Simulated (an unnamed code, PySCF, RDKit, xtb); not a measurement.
**CH4GaS: from the formula to a structure**

Only the formula CH4GaS is given (odd number of electrons). Aim: find the structure of lowest free energy at 400 K, then its properties.

Plan: many cheap relaxations first (GFN2-xTB), then density-functional screening, relaxation at PBE0-D3(BJ)/def2-SVP, vibrations and a final energy. The numbers are computed, not measured.

7 further runs of the same task are left out: 1 for a known fault of the program, 6 set aside as unsound or not needed.

**1. Candidates**

A program enumerates the bonding patterns with one Lewis structure each (two rings at most, one unusual centre or charged pair), with their diastereomers. O–O, O–halogen and N–halogen bonds and N–N–N chains are not drawn. That gives 15 candidates.

c041 C[SH][Ga]; c050 [CH]=[SH][GaH2]; c136 [S][CH2][GaH2]; c196 [CH2][S][GaH2]; c221 [CH3][GaH][S]; c294 [CH]=[S+][GaH3-]; c439 [CH3][Ga][SH]; c540 [CH]1[SH+][GaH2-]1; c678 [CH2][GaH][SH]; c691 [SH2][CH2][Ga]; c920 [CH2]1[SH][GaH]1; c935 C=[SH][GaH]; c936 S[CH][GaH2]; c998 C[S][GaH]; c999 S[CH2][GaH].

Candidates are built by distance geometry, with a force field where one applies, in up to four conformers (letters a to d). 9 starts with atoms placed at random are added, to find patterns that the rules miss.

**2. First filter: tight binding**

All 39 starts are relaxed the same way. One of them, c935a (enumerated, embedded by distance geometry and UFF), in full:

The input, start.xyz:

```xyz
7
c935a
C     -0.173675    -0.362140    -0.083618
Ga    -2.787824    -0.759262    -0.059658
S     -1.468889     0.315710    -0.596439
H     -0.221875    -1.335597     0.497448
H      0.793572     0.126334    -0.278767
H     -1.527876     1.593505    -0.019698
H      0.691073     2.157618     1.792249
```

Launch:

```console
$ xtb start.xyz --gfn 2 --opt --uhf 1
```

The program printed, shortened:

```text
* xtb version 6.7.1
[...]
          :  # basis functions                  28          :
[...]
          :  # electrons                        17          :
[...]
          :  Hamiltonian                  GFN2-xTB          :
[...]
          :  net charge                          0          :
          :  unpaired electrons                  1          :
[...]
   *** convergence criteria satisfied after 31 iterations ***
[...]
   *** GEOMETRY OPTIMIZATION CONVERGED AFTER 48 ITERATIONS ***
[...]
   *** convergence criteria satisfied after 3 iterations ***
[...]
         ::                     SUMMARY                     ::
         :::::::::::::::::::::::::::::::::::::::::::::::::::::
         :: total energy              -8.597537975052 Eh    ::
         :: gradient norm              0.000286285948 Eh/a0 ::
         :: HOMO-LUMO gap              4.163389616697 eV    ::
         ::.................................................::
         :: SCC energy                -8.657443413029 Eh    ::
         :: -> isotropic ES            0.013025919639 Eh    ::
         :: -> anisotropic ES          0.001795701879 Eh    ::
         :: -> anisotropic XC          0.005668900356 Eh    ::
         :: -> dispersion             -0.004671562475 Eh    ::
         :: repulsion energy           0.059905437977 Eh    ::
         :: add. restraining           0.000000000000 Eh    ::
         :: total charge              -0.000000000000 e     ::
         :::::::::::::::::::::::::::::::::::::::::::::::::::::
[...]
         9        1.0000           -0.3475991              -9.4587 (HOMO)
        10                         -0.1945974              -5.2953 (LUMO)
[...]
     #   Z          covCN         q      C6AA      α(0)
     1   6          3.746    -0.048    21.508     6.615
     2  31          1.267     0.323   280.567    41.502
     3  16          1.807    -0.275   152.889    20.812
     4   1          0.925     0.065     2.143     2.289
     5   1          0.925     0.065     2.143     2.289
     6   1          0.427    -0.207    21.247     8.127
     7   1          0.924     0.078     2.005     2.214
[...]
     #   Z sym  total        # sym  WBO       # sym  WBO       # sym  WBO
 ---------------------------------------------------------------------------
     1   6      3.979 --     3      1.012     5      0.980     4      0.980
                             7      0.926
     2  31      1.671 --     3      0.882     6      0.664
     3  16      2.115 --     1      1.012     2      0.882     6      0.198
     4   1      0.996 --     1      0.980
     5   1      0.996 --     1      0.980
     6   1      0.896 --     2      0.664     3      0.198
     7   1      0.994 --     1      0.926
 ---------------------------------------------------------------------------
[...]
molecular dipole:
                 x           y           z       tot (Debye)
 q only:       -0.252       0.119       0.046
   full:       -0.515       0.266       0.104       1.495
molecular quadrupole (traceless):
[...]
          | TOTAL ENERGY               -8.597537975052 Eh   |
          | GRADIENT NORM               0.000286285948 Eh/α |
          | HOMO-LUMO GAP               4.163389616697 eV   |
           -------------------------------------------------
[...]
```

**3. Distinct minima at GFN2-xTB**

34 of the 39 relaxations converged; 16 ended on a minimum already found. 18 distinct structures remain:

| label | start | SMILES after | spin | energy (kcal/mol) | note |
| --- | --- | --- | --- | --- | --- |
| c221a | drawn | [CH3][Ga][SH] | doublet | 0.0 | bonds changed |
| c439b | drawn | [CH3][Ga][SH] | doublet | 0.2 |  |
| c998a | drawn | C[S][GaH] | doublet | 3.5 |  |
| c417 | random | [CH2][S][Ga].[H][H] | doublet | 27.5 | fell apart |
| c935b | drawn | [CH2][S][Ga].[H][H] | doublet | 28.4 | fell apart |
| c196b | drawn | [CH2][S][Ga].[H][H] | doublet | 32.7 | fell apart |
| c999b | drawn | S[CH2][GaH] | doublet | 34.7 |  |
| c678a | drawn | [CH2][GaH][SH] | doublet | 39.5 |  |
| c457 | random and drawn | [CH2]S.[GaH] | doublet | 43.0 | loosely bound |
| c540b | drawn | S[CH][GaH2] | doublet | 55.9 | bonds changed |
| c936b | drawn | S[CH][Ga].[H][H] | doublet | 61.6 | fell apart |
| c892 | random | S[CH][Ga].[H][H] | doublet | 65.3 | fell apart |
| c060 | random | [H][H].[S][CH][GaH] | doublet | 68.3 | fell apart |
| c294a | drawn | [CH]=[S+][GaH3-] | doublet | 74.6 |  |
| c075 | random | [H][H].[H][H].[S][C][Ga] | doublet | 83.7 | fell apart |
| c725 | random | [H][H].[S][C][GaH2] | doublet | 86.5 | fell apart |
| c720 | random | S.[CH][GaH] | doublet | 96.1 | loosely bound |
| c414 | random | S.[CH][GaH] | doublet | 99.3 | fell apart |

GFN2-xTB has no spin polarisation, so it can't rank spin states and is rough for open shells.

**4. Screening with a density functional**

A choice of the minima (the low ones first, few conformers of a pattern, up to a cap) and the lowest that fell apart get a single point at r2SCAN-D4/def2-SVP on the tight-binding geometry, and one at HF/STO-3G for comparison. The first, c221a:

The input, input.yaml:

```yaml
crystal:
  periodic: [false, false, false]
  atoms:
    - {symbol: C, position_ang: [0.391588, 0.325438, -0.081711]}
    - {symbol: Ga, position_ang: [-1.174670, -1.147472, 0.246342]}
    - {symbol: S, position_ang: [-3.269032, -0.214358, 0.774562]}
    - {symbol: H, position_ang: [1.352904, -0.144553, -0.276941]}
    - {symbol: H, position_ang: [0.108189, 0.944082, -0.934407]}
    - {symbol: H, position_ang: [0.464117, 0.947811, 0.811452]}
    - {symbol: H, position_ang: [-2.726047, 0.989627, 0.630573]}
basis:
  gaussian:
    orbitals: def2-SVP
magnetization:
  spin_polarized: true
  initial_magnetization: 1
hamiltonian:
  xc: {name: r2SCAN}
  dispersion: d4
scf:
  lower_state_search: off
```

Launch:

```console
$ dft run input.yaml --threads 2 --pin off --max-ram 4350MiB --events-out events.jsonl --progress --plain --runs-dir runs
```

The program printed, shortened:

```text
Warning: RAYON_NUM_THREADS=2 ignored (pool sized by the plan → 2); use --threads N
Functional definition: r2SCAN
  name "r2SCAN"
[...]
950 factors; their error is unknown
[...]
mean field -64303.09739621 eV, -2363.0952431058 hartree, gradient 1.3e-6 eV, S^2 0.756497; 0 other end points of the search recorded, 0 dependent functions left out
reference -64303.09740814 eV, -2363.0952435443 hartree; 29, 28 occupied and 55, 56 virtual orbitals, 950 factors
Total energy: -64303.12669251 eV, -2363.0963197251 hartree
Checks for a lower state left out: stability, starts, cluster_reference, orbital_swaps, neighbouring_geometries, increment
```

Wall time 2.1 s (2 threads of Arm Neoverse V2, shared host).

Relative energies in kcal/mol, each column from its lowest structure that stays in one piece:

| label | SMILES | spin | GFN2-xTB | HF/STO-3G | r2SCAN-D4/def2-SVP |
| --- | --- | --- | --- | --- | --- |
| c221a | [CH3][Ga][SH] | doublet | 0.0 | 0.0 | 0.0 |
| c439b | [CH3][Ga][SH] | doublet | 0.2 | 1.6 | 0.3 |
| c998a | C[S][GaH] | doublet | 3.5 | 24.6 | 20.2 |
| c417 | [CH2][S][Ga].[H][H] | doublet | 27.5 | 66.7 | 41.1 |
| c999b | S[CH2][GaH] | doublet | 34.7 | 67.3 | 49.8 |

**5. Patterns that tight binding lost**

Their starts are relaxed at r2SCAN-D4/def2-SVP instead (label ending in r). The first, c136ar:

The input, input.yaml:

```yaml
crystal:
  periodic: [false, false, false]
  atoms:
    - {symbol: C, position_ang: [-0.550551, 0.584421, 0.786535]}
    - {symbol: Ga, position_ang: [-0.846419, -0.373957, -0.833727]}
    - {symbol: S, position_ang: [-2.131740, 0.778883, 1.597916]}
    - {symbol: H, position_ang: [-0.130413, 1.621535, 0.592423]}
    - {symbol: H, position_ang: [0.150731, 0.087652, 1.453055]}
    - {symbol: H, position_ang: [-0.695845, -0.510173, -1.244783]}
    - {symbol: H, position_ang: [-0.661527, -0.509458, -1.233652]}
basis:
  gaussian:
    orbitals: def2-SVP
magnetization:
  spin_polarized: true
  initial_magnetization: 1
hamiltonian:
  xc: {name: r2SCAN}
  dispersion: d4
relax:
  f_tol: 0.01
```

Launch:

```console
$ dft run input.yaml --threads 2 --pin off --max-ram 4350MiB --events-out events.jsonl --progress --plain --runs-dir runs
```

The program printed, shortened:

```text
Warning: RAYON_NUM_THREADS=2 ignored (pool sized by the plan → 2); use --threads N
[...]
Functional definition: r2SCAN
  name "r2SCAN"
[...]
943 factors; their error is unknown
[...]
a density is far from that of the atoms, so the factors are made again for it
904 factors; integrals over basis functions are off by at most 3.7e-4 eV
mean field -63747.28080132 eV, -2342.6693599895 hartree, gradient 1.2e-5 eV, S^2 1.536401; 0 other end points of the search recorded, 0 dependent functions left out
[...]
reference -63747.28081356 eV, -2342.6693604396 hartree; 29, 28 occupied and 55, 56 virtual orbitals, 904 factors
relax step   1: F+E_penalty+E_count = -63747.31445259 eV  Δ(F+E_penalty+E_count) = +0.000e0 eV  max|allowed force component| = 1.073e4 eV/Å  Δτ_max = 0.0000 Å  (286 SCF iters, accepted)
[...]
mean field -64301.88677102 eV, -2363.0507534508 hartree, gradient 2.1e-5 eV, S^2 0.755988; 1 other end points of the search recorded, 0 dependent functions left out
[...]
reference -64301.88678352 eV, -2363.0507539101 hartree; 29, 28 occupied and 55, 56 virtual orbitals, 950 factors
Total energy: -64301.91964355 eV, -2363.0519614939 hartree
Atom 0 at    -0.572841     0.943633     1.007997 Å, force    -0.000496    -0.002342     0.000651 eV/Å
Atom 1 at    -0.863559    -0.464696    -0.743803 Å, force     0.000111     0.000204    -0.001116 eV/Å
Atom 2 at    -1.526667    -0.435277     1.462156 Å, force    -0.000952     0.000893     0.001550 eV/Å
Atom 3 at    -0.965290     1.950463     1.192595 Å, force    -0.000885     0.000075     0.000006 eV/Å
Atom 4 at     0.519570     0.856634     0.912824 Å, force     0.001707     0.001269    -0.000878 eV/Å
Atom 5 at    -2.046406    -0.223425    -1.715716 Å, force     0.000566     0.000294     0.000009 eV/Å
Atom 6 at     0.589430    -0.948429    -0.998286 Å, force    -0.000052    -0.000393    -0.000224 eV/Å
Dipole moment:     0.164968     0.183036    -0.086557 e Å
```

It took 3.2 min on 2 threads of Arm Neoverse V2, shared host.

Energies at r2SCAN-D4/def2-SVP after that relaxation, from the lowest structure of the screen (which was not relaxed at this level):

| label | SMILES | spin | energy (kcal/mol) |
| --- | --- | --- | --- |
| c136ar | [CH2]1[S][GaH2]1 ‡ | doublet | 27.8 |
| c050ar | [CH]=[SH][GaH2] | doublet | 101.5 |
| c920ar | C[SH][Ga] | doublet | 27.0 |

‡ marks the bonded skeleton alone, with all bonds drawn single: no Lewis structure was assigned that passes a check against the bond lengths.

**6. Third filter: density-functional geometries**

3 candidates are relaxed at PBE0-D3(BJ)/def2-SVP (chosen among the lowest in one piece). The first, c221a:

The input, input.yaml:

```yaml
crystal:
  periodic: [false, false, false]
  atoms:
    - {symbol: C, position_ang: [0.391588, 0.325438, -0.081711]}
    - {symbol: Ga, position_ang: [-1.174670, -1.147472, 0.246342]}
    - {symbol: S, position_ang: [-3.269032, -0.214358, 0.774562]}
    - {symbol: H, position_ang: [1.352904, -0.144553, -0.276941]}
    - {symbol: H, position_ang: [0.108189, 0.944082, -0.934407]}
    - {symbol: H, position_ang: [0.464117, 0.947811, 0.811452]}
    - {symbol: H, position_ang: [-2.726047, 0.989627, 0.630573]}
basis:
  gaussian:
    orbitals: def2-SVP
magnetization:
  spin_polarized: true
  initial_magnetization: 1
hamiltonian:
  xc: {name: PBE0}
  dispersion: d3bj
relax:
  f_tol: 0.003
```

Launch:

```console
$ dft run input.yaml --threads 2 --pin off --max-ram 4350MiB --events-out events.jsonl --progress --plain --runs-dir runs
```

The program printed, shortened:

```text
Warning: RAYON_NUM_THREADS=2 ignored (pool sized by the plan → 2); use --threads N
[...]
Functional definition: PBE0
  name "PBE0"
[...]
883 factors; integrals over basis functions are off by at most 3.1e-4 eV
[...]
mean field -64292.65161015 eV, -2362.7113675487 hartree, gradient 3.4e-5 eV, S^2 0.755023; 0 other end points of the search recorded, 0 dependent functions left out
[...]
reference -64292.65163537 eV, -2362.7113684755 hartree; 29, 28 occupied and 55, 56 virtual orbitals, 883 factors
relax step   1: F+E_penalty+E_count = -64292.77065700 eV  Δ(F+E_penalty+E_count) = +0.000e0 eV  max|allowed force component| = 1.277e0 eV/Å  Δτ_max = 0.0000 Å  (31 SCF iters, accepted)
[...]
relax step   5: F+E_penalty+E_count = -64292.99161179 eV  Δ(F+E_penalty+E_count) = -1.280e-3 eV  max|allowed force component| = 2.060e-2 eV/Å  Δτ_max = 0.0128 Å  (28 SCF iters, accepted)
[...]
mean field -64292.87016320 eV, -2362.7193992249 hartree, gradient 1.3e-5 eV, S^2 0.752714; 1 other end points of the search recorded, 0 dependent functions left out
[...]
reference -64292.87018859 eV, -2362.7194001579 hartree; 29, 28 occupied and 55, 56 virtual orbitals, 883 factors
Total energy: -64292.99169658 eV, -2362.7238654942 hartree
Atom 0 at     0.346628     0.291001    -0.072322 Å, force    -0.000465    -0.000396     0.002070 eV/Å
Atom 1 at    -1.104499    -1.045520     0.234092 Å, force     0.002390     0.002286    -0.001630 eV/Å
Atom 2 at    -3.144907    -0.251531     0.722249 Å, force     0.000272    -0.000489     0.000816 eV/Å
Atom 3 at     1.317887    -0.185551    -0.260400 Å, force    -0.000483    -0.000609     0.000294 eV/Å
Atom 4 at     0.069637     0.910890    -0.940017 Å, force    -0.001109    -0.000533    -0.000719 eV/Å
Atom 5 at     0.420210     0.936558     0.817423 Å, force     0.000787    -0.000971    -0.000286 eV/Å
Atom 6 at    -2.757907     1.044729     0.668845 Å, force    -0.001391     0.000714    -0.000545 eV/Å
Dipole moment:     0.389903     0.190696    -0.085011 e Å
```

Run time: 17 s. Hardware: 2 threads of Arm Neoverse V2, shared host.

Energy change by step (eV): 0.0000, -0.1639, -0.2007, -0.2197, -0.2210, -0.2210.

After the run. Bond lengths: C1–Ga2 1.996 Å, Ga2–S3 2.243 Å, C1–H4 1.098 Å, C1–H5 1.102 Å, C1–H6 1.102 Å, S3–H7 1.354 Å. Angles: C1–Ga2–S3 117.2°, Ga2–C1–H4 112.3°, Ga2–C1–H5 108.3°, Ga2–C1–H6 108.5°, Ga2–S3–H7 94.0°, H4–C1–H5 109.4°, H4–C1–H6 109.5°, H5–C1–H6 108.9°.

**7. Ranking at PBE0-D3(BJ)/def2-SVP**

| label | spin | r2SCAN-D4/def2-SVP (kcal/mol) | PBE0-D3(BJ)/def2-SVP, relaxed (kcal/mol) | time | note |
| --- | --- | --- | --- | --- | --- |
| c439b | doublet | 0.3 | 0.0 | 89 s | same minimum as c221a |
| c221a | doublet | 0.0 | 0.0 | 17 s |  |
| c998a | doublet | 20.2 | 12.4 | 21 s |  |

c439b: Bond lengths: C1–Ga2 1.996 Å, Ga2–S3 2.243 Å, C1–H4 1.098 Å, C1–H5 1.102 Å, C1–H6 1.102 Å, S3–H7 1.354 Å. Angles: C1–Ga2–S3 117.3°, Ga2–C1–H4 112.2°, Ga2–C1–H5 108.4°, Ga2–C1–H6 108.4°, Ga2–S3–H7 94.1°, H4–C1–H5 109.4°, H4–C1–H6 109.4°, H5–C1–H6 108.9°.

c221a: Bond lengths: C1–Ga2 1.996 Å, Ga2–S3 2.243 Å, C1–H4 1.098 Å, C1–H5 1.102 Å, C1–H6 1.102 Å, S3–H7 1.354 Å. Angles: C1–Ga2–S3 117.2°, Ga2–C1–H4 112.3°, Ga2–C1–H5 108.3°, Ga2–C1–H6 108.5°, Ga2–S3–H7 94.0°, H4–C1–H5 109.4°, H4–C1–H6 109.5°, H5–C1–H6 108.9°.

c998a: Bond lengths: C1–S3 1.828 Å, Ga2–S3 2.217 Å, C1–H4 1.099 Å, C1–H5 1.099 Å, C1–H6 1.099 Å, Ga2–H7 1.602 Å. Angles: C1–S3–Ga2 102.6°, S3–C1–H4 109.0°, S3–C1–H5 111.9°, S3–C1–H6 108.9°, S3–Ga2–H7 115.8°, H4–C1–H5 108.9°, H4–C1–H6 109.2°, H5–C1–H6 108.9°.

**8. Harmonic analysis of the finalists**

The lowest few in one piece go on as finalists. Harmonic vibrations at PBE0-D3(BJ)/def2-SVP test each finalist and give the zero-point energy and the thermal terms. The first, c221a:

The input, input.yaml:

```yaml
crystal:
  periodic: [false, false, false]
  atoms:
    - {symbol: C, position_ang: [0.346628, 0.291001, -0.072322]}
    - {symbol: Ga, position_ang: [-1.104499, -1.045520, 0.234092]}
    - {symbol: S, position_ang: [-3.144907, -0.251531, 0.722249]}
    - {symbol: H, position_ang: [1.317887, -0.185551, -0.260400]}
    - {symbol: H, position_ang: [0.069637, 0.910890, -0.940017]}
    - {symbol: H, position_ang: [0.420210, 0.936558, 0.817423]}
    - {symbol: H, position_ang: [-2.757907, 1.044729, 0.668845]}
basis:
  gaussian:
    orbitals: def2-SVP
magnetization:
  spin_polarized: true
  initial_magnetization: 1
hamiltonian:
  xc: {name: PBE0}
  dispersion: d3bj
scf:
  lower_state_search: "off"
phonons: {}
```

Launch:

```console
$ dft run input.yaml --threads 2 --pin off --max-ram 4350MiB --events-out events.jsonl --progress --plain --runs-dir runs
```

The program printed, shortened:

```text
Warning: RAYON_NUM_THREADS=2 ignored (pool sized by the plan → 2); use --threads N
Functional definition: PBE0
  name "PBE0"
[...]
889 factors; integrals over basis functions are off by at most 3.0e-4 eV
[...]
mean field -64292.87018231 eV, -2362.7193999274 hartree, gradient 3.0e-6 eV, S^2 0.752714; 0 other end points of the search recorded, 0 dependent functions left out
[...]
reference -64292.87020767 eV, -2362.7194008593 hartree; 29, 28 occupied and 55, 56 virtual orbitals, 889 factors
[...]
889 factors; integrals over basis functions are off by at most 3.0e-4 eV
mean field -64292.87006970 eV, -2362.7193957890 hartree, gradient 6.5e-7 eV, S^2 0.752728; 0 other end points of the search recorded, 0 dependent functions left out
[...]
reference -64292.87009506 eV, -2362.7193967209 hartree; 29, 28 occupied and 55, 56 virtual orbitals, 889 factors
[...]
889 factors; integrals over basis functions are off by at most 3.0e-4 eV
[...]
Total energy: -64292.99171567 eV, -2362.7238661957 hartree
Atom 0 at     0.346628     0.291001    -0.072322 Å, force    -0.000500    -0.000396     0.002060 eV/Å
Atom 1 at    -1.104499    -1.045520     0.234092 Å, force     0.002371     0.002331    -0.001622 eV/Å
Atom 2 at    -3.144907    -0.251531     0.722249 Å, force     0.000292    -0.000526     0.000810 eV/Å
Atom 3 at     1.317887    -0.185551    -0.260400 Å, force    -0.000464    -0.000621     0.000293 eV/Å
Atom 4 at     0.069637     0.910890    -0.940017 Å, force    -0.001104    -0.000540    -0.000705 eV/Å
Atom 5 at     0.420210     0.936558     0.817423 Å, force     0.000793    -0.000974    -0.000290 eV/Å
Atom 6 at    -2.757907     1.044729     0.668845 Å, force    -0.001387     0.000726    -0.000547 eV/Å
Dipole moment:     0.389903     0.190695    -0.085012 e Å
Vibrations: 33.87 131.64 247.26 366.85 523.35 594.10 624.27 727.39 1166.58 1409.05 1422.32 2692.14 3053.31 3164.69 3193.00 cm⁻¹, zero-point energy 1.199537 eV
Checks for a lower state left out: stability, starts, cluster_reference, orbital_swaps, neighbouring_geometries, increment
```

It took 58 s on 2 threads of Arm Neoverse V2, shared host.

**9. Zero-point energy and free-energy terms**

At 400 K and 1 atm, ideal gas, rigid rotor and harmonic oscillator:

| label | SMILES | spin | point group | lowest mode (cm⁻¹) | zero-point (kcal/mol) | G − E (kcal/mol) |
| --- | --- | --- | --- | --- | --- | --- |
| c221a | [CH3][Ga][SH] | doublet | C1 | 34 | 27.7 | -0.5 |
| c998a | C[S][GaH] | doublet | Cs | 78 | 27.9 | 0.7 |

**10. Last filter: a higher level**

Each finalist gets a single point at CCSD(T)/def2-SVP + MP2/def2-TZVPP - MP2/def2-SVP.

c221a, CCSD(T)/def2-SVP:

input.yaml, as its differences from that of step 8:

```diff
@@ -16,7 +16,6 @@
   initial_magnetization: 1
-hamiltonian:
-  xc: {name: PBE0}
-  dispersion: d3bj
+correlation:
+  method: ccsd_t
+  frozen_orbitals: {S: 5, C: 1, Ga: 9, H: 0}
 scf:
-  lower_state_search: "off"
-phonons: {}
+  omitted_lower_state_checks: [cluster_reference]
```

Launch:

```console
$ dft run input.yaml --threads 2 --pin off --max-ram 4350MiB --events-out events.jsonl --progress --plain --runs-dir runs
```

The program printed, shortened:

```text
Warning: RAYON_NUM_THREADS=2 ignored (pool sized by the plan → 2); use --threads N
Functional definition: HF
  name "HF"
[...]
836 factors; integrals over basis functions are off by at most 1.0e-3 eV
[...]
mean field -64234.90698588 eV, -2360.5892917473 hartree, gradient 3.0e-6 eV, S^2 0.756525; 0 other end points of the search recorded, 0 dependent functions left out
15 core orbitals not correlated: weight in the atoms' cores, before any rotation towards them, 1.000 or more for the frozen orbitals, at most 0.000 for the correlated occupied ones
reference -64234.90698588 eV, -2360.5892917473 hartree; 14, 13 occupied and 55, 56 virtual orbitals, 836 factors
second order -12.84729512 eV of doubles, -0.00000000 eV of singles
cycle   1  -13.04133423 eV  change   -1.9e-1 eV  update   9.3e-2
[...]
cycle  10  -13.55403959 eV  change    9.1e-6 eV  update   2.2e-5
perturbative correction -0.44353023 eV, -0.0162994352 hartree
Total energy: -64248.90455569 eV, -2361.1036929501 hartree
Checks for a lower state left out: cluster_reference
```

Wall time 7.8 s (2 threads of Arm Neoverse V2, shared host).

(Part 1 of 2 ends here.)
